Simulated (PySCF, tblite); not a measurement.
# CH5BO2: bond homolysis, EPR parameters, part 3 of 4

tblite 0.8.0 and PySCF 2.14.0. Atoms count from 0.

### Step 18. Relaxing the molecule with GFN2-xTB

This step treats CH4BO2 radical, labelled `[CH2]B(O)O` (the label fixes atoms and charge, not where charge and spin sit).

What the job is given:

```
{"job": {"kind": "relax", "xc": "GFN2-xTB", "basis": "xTB"}, "charge": 0, "multiplicity": 2}
C     -0.929000    -0.007900     0.006000
B      0.629700     0.023900    -0.055200
O      1.390300    -1.122200    -0.232900
O      1.370000     1.160600     0.143100
H     -1.379300    -0.701500    -0.715000
H     -1.294300    -0.346000     0.995900
H      0.824200    -1.884100    -0.382400
H      0.833200     1.928500     0.307200
```

What it wrote:

```text
step      E/eV     max force
  0    -367.78935    2.146
  1    -367.88974    1.427
  2    -367.95276    0.882
  3    -367.99669    0.655
  4    -368.01620    0.590
  5    -368.03015    0.382
  6    -368.04447    0.410
  7    -368.05498    0.371
  8    -368.06508    0.242
  9    -368.07352    0.265
 10    -368.08250    0.302
 11    -368.09214    0.356
 12    -368.10300    0.348
 13    -368.11517    0.360
 14    -368.12615    0.299
 15    -368.13417    0.244
 16    -368.14069    0.495
 17    -368.14487    0.500
 18    -368.15216    0.295
 19    -368.16010    0.226
 20    -368.16790    0.282
 21    -368.18005    0.500
 22    -368.19490    0.838
 23    -368.21185    0.724
 24    -368.24071    0.217
 25    -368.24823    0.283
 26    -368.25025    0.522
 27    -368.25506    0.429
 28    -368.25959    0.165
 29    -368.26277    0.167
 30    -368.27317    0.201
 31    -368.27855    0.283
 32    -368.28456    0.282
 33    -368.29050    0.286
 34    -368.29883    0.370
 35    -368.30238    0.341
 36    -368.30913    0.244
 37    -368.31136    0.211
 38    -368.31380    0.199
 39    -368.31622    0.144
 40    -368.31812    0.054
 41    -368.31835    0.062
 42    -368.31866    0.058
 43    -368.31880    0.032
 44    -368.31886    0.010
```

Along the way: (not every step is listed)

```
step  energy from step 0 (eV)  largest force (eV/Å)
   0                   0.0000                2.1461
   1                  -0.1004                1.4267
   2                  -0.1634                0.8825
   3                  -0.2073                0.6552
   4                  -0.2269                0.5899
   5                  -0.2408                0.3823
   6                  -0.2551                0.4096
   7                  -0.2656                0.3711
   8                  -0.2757                0.2420
  11                  -0.3028                0.3564
  14                  -0.3368                0.2987
  17                  -0.3555                0.5002
  20                  -0.3785                0.2822
  23                  -0.4225                0.7236
  26                  -0.4609                0.5217
  29                  -0.4734                0.1668
  32                  -0.4952                0.2821
  35                  -0.5130                0.3405
  38                  -0.5245                0.1987
  39                  -0.5269                0.1438
  40                  -0.5288                0.0544
  41                  -0.5290                0.0620
  42                  -0.5293                0.0583
  43                  -0.5294                0.0318
  44                  -0.5295                0.0104
```

Distances of close pairs at the start and the end, largest changes first:

```
 bond  before (Å)  after (Å)  change (Å)
C0–H5       1.108      1.078      -0.030
B1–O2       1.387      1.362      -0.025
C0–H4       1.097      1.078      -0.019
C0–B1       1.560      1.544      -0.017
B1–O3       1.371      1.362      -0.009
O2–H6       0.961      0.955      -0.006
O3–H7       0.951      0.955      +0.004
```

The final coordinates are the input of the step that follows.

### Step 19. Vibrational analysis with GFN2-xTB

What the job is given:

```
{"job": {"kind": "ir", "xc": "GFN2-xTB", "basis": "xTB"}, "charge": 0, "multiplicity": 2}
C     -0.862437    -0.220455     0.081774
B      0.670133    -0.070304    -0.024930
O      1.469492    -1.085107    -0.457573
O      1.312238     1.085431     0.303759
H     -1.384167    -1.124956    -0.184709
H     -1.512194     0.569792     0.420064
H      1.009352    -1.892073    -0.679420
H      0.742328     1.788922     0.607804
```

What it wrote:

```text
mode    cm-1     km/mol
  1     264.0      0.00
  2     326.8      6.72
  3     407.1      2.23
  4     443.0     45.67
  5     460.1      0.01
  6     529.4    140.15
  7     673.4    200.62
  8     799.2     14.65
  9     810.6      3.01
 10     929.1    239.68
 11     973.0     88.61
 12    1235.4    423.76
 13    1285.9    293.26
 14    1426.7     15.58
 15    3092.1     15.10
 16    3126.4     46.21
 17    3658.2     19.90
 18    3662.4      4.76
ZPE 144.167  H(298)-E 160.085  G(298)-E 73.513 kJ/mol  S 290.36 J/(mol K)
```

Which atoms move in the most intense modes:

```
cm⁻¹  km/mol                               atoms
 443    45.7           B1 49 %, H4 17 %, H5 17 %
 529   140.2           H6 43 %, H7 43 %, B1 13 %
 673   200.6  C0 26 %, H4 23 %, H5 23 %, B1 20 %
 929   239.7  H7 34 %, H6 34 %, O2 14 %, O3 14 %
 973    88.6                    H6 40 %, H7 40 %
1235   423.8                             B1 65 %
1286   293.3                             B1 70 %
3126    46.2                    H5 46 %, H4 44 %
```

### Step 20. Relaxing the molecule at PBE0-D3(BJ)/def2-SVP

This step treats CH₄BO₂ radical, labelled `[CH2]B(O)O` (the label fixes atoms and charge, not where charge and spin sit).

Settings changed since step 19:

```diff
@@ -1,2 +1,2 @@
-{"job": {"kind": "ir", "xc": "GFN2-xTB", "basis": "xTB"}, "charge": 0, "multiplicity": 2}
+{"job": {"xc": "PBE0", "basis": "def2-SVP", "d3": "d3bj", "grid": 1, "kind": "geom"}, "charge": 0, "multiplicity": 2}
 C     -0.862437    -0.220455     0.081774
```

What it wrote:

```text
step   0  E = -215.46318417  max force = 0.011164
step   1  E = -215.46398319  max force = 0.001772
step   2  E = -215.46398591  max force = 0.000187
optimisation converged
```

It took 7.6 s on 1 thread of Arm Neoverse V1, shared host.

The steps of the relaxation:

```
step  energy from step 0 (eV)  largest force component (eV/Å)
   0                   0.0000                          0.5741
   1                  -0.0217                          0.0911
   2                  -0.0218                          0.0096
```

Close pairs (by a distance rule), those that changed most:

```
 bond  before (Å)  after (Å)  change (Å)
C0–H5       1.078      1.096      +0.019
C0–H4       1.078      1.096      +0.019
C0–B1       1.544      1.558      +0.014
O2–H6       0.955      0.960      +0.005
O3–H7       0.955      0.960      +0.005
B1–O3       1.362      1.364      +0.002
B1–O2       1.362      1.364      +0.002
```

The end geometry stands in the next job.

```
                         at the end point                value
  point group (found at 0.08 Å tolerance)                  C2v
rotational constants (GHz, main isotopes)  9.755, 9.097, 4.707
                        dipole moment (D)                 2.87
                                     ⟨S²⟩                0.754
```

### Step 21. Harmonic vibrations (CH₄BO₂ radical, [CH2]B(O)O): PBE0-D3(BJ)/def2-SVP

What the job is given:

```
{"job": {"xc": "PBE0", "basis": "def2-SVP", "d3": "d3bj", "grid": 2, "kind": "hessian"}, "charge": 0, "multiplicity": 2}
C     -0.859072    -0.233118     0.089457
B      0.684982    -0.063481    -0.030155
O      1.498221    -1.070125    -0.461222
O      1.315156     1.103443     0.288853
H     -1.386308    -1.159001    -0.169448
H     -1.525937     0.564506     0.437841
H      1.011681    -1.869979    -0.672614
H      0.704088     1.781807     0.584722
```

What it wrote:

```text
coarse grid: 6824 points
cycle   1  E = -215.2842209975  dE =  3.981e-01  |g| = 5.966e-01  |ddm| = 2.014e+00
cycle   2  E = -215.1298932510  dE =  1.543e-01  |g| = 8.770e-01  |ddm| = 1.123e+00
cycle   3  E = -215.4216855125  dE = -2.918e-01  |g| = 5.813e-02  |ddm| = 7.139e-01
cycle   4  E = -215.4233011959  dE = -1.616e-03  |g| = 2.142e-02  |ddm| = 7.413e-02
cycle   5  E = -215.4235691543  dE = -2.680e-04  |g| = 3.383e-03  |ddm| = 2.364e-02
cycle   6  E = -215.4235790100  dE = -9.856e-06  |g| = 1.630e-03  |ddm| = 5.440e-03
final grid: 66320 points
cycle   7  E = -215.4639977754  dE = -2.225e-05  |g| = 4.716e-03  |ddm| = 1.120e-02
cycle   8  E = -215.4639902401  dE =  7.535e-06  |g| = 6.505e-03  |ddm| = 8.296e-03
cycle   9  E = -215.4640081498  dE = -1.791e-05  |g| = 5.470e-04  |ddm| = 4.690e-03
cycle  10  E = -215.4640082890  dE = -1.392e-07  |g| = 1.143e-04  |ddm| = 5.219e-04
cycle  11  E = -215.4640083053  dE = -1.629e-08  |g| = 3.031e-05  |ddm| = 2.209e-04
cycle  12  E = -215.4640083064  dE = -1.135e-09  |g| = 2.123e-05  |ddm| = 7.621e-05
cycle  13  E = -215.4640083066  dE = -1.817e-10  |g| = 6.633e-06  |ddm| = 2.042e-05
cycle  14  E = -215.4640083066  dE = -1.921e-11  |g| = 1.588e-06  |ddm| = 6.752e-06
converged SCF energy = -215.4640083066

mode    cm-1
  1     198.0
  2     338.5
  3     462.2
  4     465.0
  5     519.2
  6     535.0
  7     703.6
  8     816.6
  9     826.0
 10    1007.8
 11    1008.3
 12    1344.3
 13    1449.7
 14    1471.1
 15    3143.6
 16    3237.9
 17    3952.4
 18    3953.6
ZPE 152.122  H(298)-E 167.818  G(298)-E 81.338 kJ/mol  S 290.05 J/(mol K)
```

Wall time 2.6 min (1 thread of Arm Neoverse V1, shared host); peak memory 1.3 GiB.

Zero-point energy 152.12 kJ/mol (xTB gave 144.17).

### Step 22. Single point (CH4BO2 radical, [CH2]B(O)O): M06-2X/def2-TZVP

Geometry: PBE0-D3(BJ)/def2-SVP.

Settings changed since step 21:

```diff
@@ -1,2 +1,2 @@
-{"job": {"xc": "PBE0", "basis": "def2-SVP", "d3": "d3bj", "grid": 2, "kind": "hessian"}, "charge": 0, "multiplicity": 2}
+{"job": {"kind": "sp", "xc": "M06-2X", "basis": "def2-TZVP", "grid": 3}, "charge": 0, "multiplicity": 2}
 C     -0.859072    -0.233118     0.089457
```

What it wrote:

```text
coarse grid: 30608 points
cycle   1  E = -215.7500590061  dE =  4.809e-01  |g| = 5.592e-01  |ddm| = 1.437e+00
cycle   2  E = -215.7099480126  dE =  4.011e-02  |g| = 6.882e-01  |ddm| = 6.749e-01
cycle   3  E = -215.8700735967  dE = -1.601e-01  |g| = 3.578e-02  |ddm| = 3.733e-01
cycle   4  E = -215.8707402090  dE = -6.666e-04  |g| = 1.495e-02  |ddm| = 3.955e-02
cycle   5  E = -215.8708755629  dE = -1.354e-04  |g| = 4.030e-03  |ddm| = 1.304e-02
cycle   6  E = -215.8708919942  dE = -1.643e-05  |g| = 1.533e-03  |ddm| = 5.694e-03
cycle   7  E = -215.8708947193  dE = -2.725e-06  |g| = 4.522e-04  |ddm| = 2.350e-03
final grid: 95560 points
cycle   8  E = -215.8715073473  dE = -4.492e-06  |g| = 1.008e-03  |ddm| = 5.982e-03
cycle   9  E = -215.8715073905  dE = -4.328e-08  |g| = 1.119e-03  |ddm| = 1.070e-03
cycle  10  E = -215.8715078023  dE = -4.117e-07  |g| = 1.147e-04  |ddm| = 5.179e-04
cycle  11  E = -215.8715078172  dE = -1.495e-08  |g| = 4.537e-05  |ddm| = 1.648e-04
cycle  12  E = -215.8715078192  dE = -1.975e-09  |g| = 1.797e-05  |ddm| = 5.567e-05
converged SCF energy = -215.8715078192
```

Wall time 19 s (1 thread of Arm Neoverse V1, shared host); peak memory 0.66 GiB.

### Step 23. Bond homolysis: M06-2X/def2-TZVP

This step combines the energies above: geometries from PBE0-D3(BJ)/def2-SVP, zero-point and thermal terms from PBE0-D3(BJ)/def2-SVP.

What the job is given:

```
{"job": {"kind": "bd", "cap": 8, "geom": {"xc": "PBE0", "basis": "def2-SVP", "d3": "d3bj", "grid": 1}, "hess": 1, "level": {"xc": "M06-2X", "basis": "def2-TZVP", "grid": 3}}, "charge": 0, "multiplicity": 1}
C     -0.945237    -0.001815     0.011255
B      0.640384     0.015294    -0.032225
O      1.372805    -1.114585    -0.236098
O      1.372508     1.146016     0.163730
H     -1.400693     0.985695    -0.160745
H     -1.376080    -0.697702    -0.726293
H     -1.283320    -0.344309     1.004678
H      0.823778    -1.889934    -0.371361
H      0.821792     1.919461     0.302212
```

Output (the driver's rows laid out field by field):

```text
homolysis bond by bond, M06-2X/def2-TZVP // PBE0-D3(BJ)/def2-SVP

row 1
  atoms                   1 2
  elements                B O
  length                  1.3618
  fragments               formula CH4BO, charge 0, multiplicity 2, smiles C[B]O, kept yes, pieces 1, point_group C1, largest_spin B 0.896; formula HO, charge 0, multiplicity 2, smiles [OH], kept yes, pieces 1, point_group Cinfv, largest_spin O 1.029
  electronic              636.43
  zero_kelvin             611.08
  enthalpy                617.24
  free_energy             569.5

row 2
  atoms                   2 7
  elements                O H
  length                  0.9596
  fragments               formula CH4BO2, charge 0, multiplicity 2, smiles CB([O])O, kept yes, pieces 1, point_group Cs, largest_spin O 0.94; formula H, charge 0, multiplicity 2, smiles [H], kept yes, pieces 1
  electronic              493.74
  zero_kelvin             459.1
  enthalpy                464.65
  free_energy             430.67

row 3
  atoms                   0 1
  elements                C B
  length                  1.5863
  fragments               formula CH3, charge 0, multiplicity 2, smiles [CH3], kept yes, pieces 1, point_group D3h, largest_spin C 1.111; formula BH2O2, charge 0, multiplicity 2, smiles O[B]O, kept yes, pieces 1, point_group C2v, largest_spin B 0.904
  electronic              444.79
  zero_kelvin             419.68
  enthalpy                425.9
  free_energy             381.35

row 4
  atoms                   0 4
  elements                C H
  length                  1.101
  fragments               formula CH4BO2, charge 0, multiplicity 2, smiles [CH2]B(O)O, kept yes, pieces 1, point_group C2v, largest_spin C 0.979; formula H, charge 0, multiplicity 2, smiles [H], kept yes, pieces 1
  electronic              436.74
  zero_kelvin             402.4
  enthalpy                407.82
  free_energy             376.52
```

Run time: 10 min. Hardware: 1 thread of Arm Neoverse V1, shared host; peak memory 0.66 GiB.

Some single points behind these values are not shown above.

Dissociation energies (kJ/mol, gas phase, 298 K for the thermal columns):

```
 bond         fragments  electronic  enthalpy  free energy
B1–O2      C[B]O + [OH]       636.4     617.2        569.5
O2–H7    CB([O])O + [H]       493.7     464.6        430.7
C0–B1     [CH3] + O[B]O       444.8     425.9        381.4
C0–H4  [CH2]B(O)O + [H]       436.7     407.8        376.5
```

### Step 24. EPR parameters (CH4BO2 radical, [CH2]B(O)O): UKS B3LYP, pcH-1 on B C H O

What the job is given:

```
{"job": {"kind": "epr", "basis": "pcH-1"}, "charge": 0, "multiplicity": 2}
C     -0.859072    -0.233118     0.089457
B      0.684982    -0.063481    -0.030155
O      1.498221    -1.070125    -0.461222
O      1.315156     1.103443     0.288853
H     -1.386308    -1.159001    -0.169448
H     -1.525937     0.564506     0.437841
H      1.011681    -1.869979    -0.672614
H      0.704088     1.781807     0.584722
```

Method: UKS B3LYP, pcH-1 on B C H O, non-relativistic, mean-field spin-orbit, GIAO.

What it wrote:

```text
UKS, coarse grid
  cycle   1  E = -215.72492762  |g| = 6.84e-01
  cycle   2  E = -215.44666192  |g| = 1.12e+00
  cycle   3  E = -215.88747268  |g| = 7.86e-02
  cycle   4  E = -215.89009527  |g| = 3.39e-02
  cycle   5  E = -215.89067706  |g| = 4.03e-03
  cycle   6  E = -215.89068726  |g| = 1.89e-03
  cycle   7  E = -215.89068951  |g| = 5.77e-04
UKS, final grid
  cycle   1  E = -215.89068422  |g| = 5.69e-04
  cycle   2  E = -215.89068411  |g| = 8.36e-04
  cycle   3  E = -215.89068436  |g| = 1.21e-04
  cycle   4  E = -215.89068436  |g| = 3.41e-05
  cycle   5  E = -215.89068436  |g| = 1.52e-05
E = -215.89068436 Eh   <S^2> = 0.7530 (exact 0.7500)
g shifts (ppm)      1          2          3
  rmc          -142       -142       -142
  gc              2         35         32
  oz_so          14        941        951
  total        -126        834        840
hyperfine (MHz)  atom isotope    a_iso     a_fc   dipolar eigenvalues
    0   13C      73.65      73.65    -74.75    -73.90    148.66
    1   11B     -28.60     -28.60     -4.69      1.83      2.86
    2   17O      -3.83      -3.83    -13.29      6.31      6.98
    3   17O      -3.85      -3.85    -13.34      6.34      7.00
    4    1H     -57.33     -57.33    -34.70     -1.71     36.41
    5    1H     -57.30     -57.30    -34.70     -1.71     36.41
    6    1H      -3.27      -3.27     -4.15     -0.49      4.64
    7    1H      -3.28      -3.28     -4.16     -0.48      4.64
```

It took 9.7 s on 1 thread of Arm Neoverse V1, shared host.

Principal g values 2.00219, 2.00315, 2.00316; g(iso) = 2.00284, against 2.00232 for a free electron.

Mean a(iso) over the nuclei that a row names, and the largest dipolar term of the row (other rows stand at the frozen geometry):

```
nuclei  isotope  a(iso) (MHz)  a(iso) (G, at g = 2.0023)  largest dipolar term (MHz)
    C0      13C          73.7                       26.3                       148.7
H4, H5       1H         -57.3                      -20.5                        36.4
    B1      11B         -28.6                      -10.2                        -4.7
O2, O3      17O          -3.8                       -1.4                       -13.3
H6, H7       1H          -3.3                       -1.2                         4.6
```

Mulliken spin populations:

```
atom  value (e)
  C0       1.02
  B1      -0.01
  O2       0.04
  O3       0.04
  H4      -0.04
  H5      -0.04
  H6       0.00
  H7       0.00
```

In first order the couplings over 0.8 MHz of 1H, 11B give 36 distinct lines over 73.9 G, if the averaged nuclei exchange fast.

### Step 25. Spectra of the species

What the job is given:

```
{"job": {"kind": "bd", "cap": 8, "geom": {"xc": "PBE0", "basis": "def2-SVP", "d3": "d3bj", "grid": 1}, "hess": 1, "level": {"xc": "M06-2X", "basis": "def2-TZVP", "grid": 3}, "spectra": true}, "charge": 0, "multiplicity": 1}
C     -0.945237    -0.001815     0.011255
B      0.640384     0.015294    -0.032225
O      1.372805    -1.114585    -0.236098
O      1.372508     1.146016     0.163730
H     -1.400693     0.985695    -0.160745
H     -1.376080    -0.697702    -0.726293
H     -1.283320    -0.344309     1.004678
H      0.823778    -1.889934    -0.371361
H      0.821792     1.919461     0.302212
```

What it wrote:

```text
epr [CH2]B(O)O +0: UKS B3LYP, pcH-1 on B C H O, non-relativistic, mean-field spin-orbit, GIAO
```

It took 9.8 s on 1 thread of Arm Neoverse V1, shared host.

This step only lists the spectra that were run on the species above.

(Continued in part 4 of 4.)
